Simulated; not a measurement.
# MgSnSb2: the cost of one run

Computed with an electronic-structure code (reference: DFT, HSE06, plane waves, PAW, unless a step's input says otherwise).

1 further run of the same task is left out (it didn't finish).

## 1. The structure to begin with

Symmetry: P3m1, No. 156, trigonal system. Conventional cell: a = 4.629 Å, b = 4.629 Å, c = 7.525 Å, α = 90.00°, β = 90.00°, γ = 120.00°. Mg (site symmetry 3m) has 4 Sb at 2.74 to 2.96 Å as nearest neighbours. Sn (site symmetry 3m) is surrounded by 4 Sb at 2.76 to 2.93 Å. Sb (site symmetry 3m) has 3 Sn at 2.93 Å and 1 Mg at 2.96 Å as nearest neighbours. Sb (site symmetry 3m) has 3 Mg at 2.74 Å and 1 Sn at 2.76 Å as nearest neighbours.

As a file:

```xyz
4
Lattice="4.6286 0.0000 0.0000 -2.3143 4.0085 0.0000 0.0000 0.0000 7.5252" Properties=species:S:1:pos:R:3 pbc="T T T"
Mg    0.0000    2.6723   -0.2219
Sn    2.3143    1.3362    3.9452
Sb    0.0000    2.6723    2.7358
Sb    2.3143    1.3362    6.7099
```

## 2. Baseline

input.yaml

```yaml
crystal:
  lattice:
    - [4.6286143988, 0.0, 0.0]
    - [-2.3143071994, 4.0084976537, 0.0]
    - [0.0, 0.0, 7.525182451]
  atoms:
    - { symbol: Mg, position: [0.3333333333, 0.6666666667, -0.0294816021] }
    - { symbol: Sn, position: [0.6666666667, 0.3333333333, 0.5242701012] }
    - { symbol: Sb, position: [0.3333333333, 0.6666666667, 0.363550863] }
    - { symbol: Sb, position: [0.6666666667, 0.3333333333, 0.8916606379] }
kpoints:
  mp_grid: { grid: [6, 6, 2] }
hamiltonian:
  xc: hse06
scf:
  occupations: { method: fermi_dirac, width: 0.02 }
  n_extra_bands: 5
output:
  forces: true
  stress: true
  eigenvalues: true
```

Launch:

```sh
> dft run input.yaml --threads 4 --pin off --max-ram 3686MiB --backend cpu --events-out ev --progress --plain --runs-dir out
```

Q: Estimate wall time and peak memory on 4 threads of Arm Neoverse N1, shared host.

About 86 s, with a peak of 2.7 GiB.
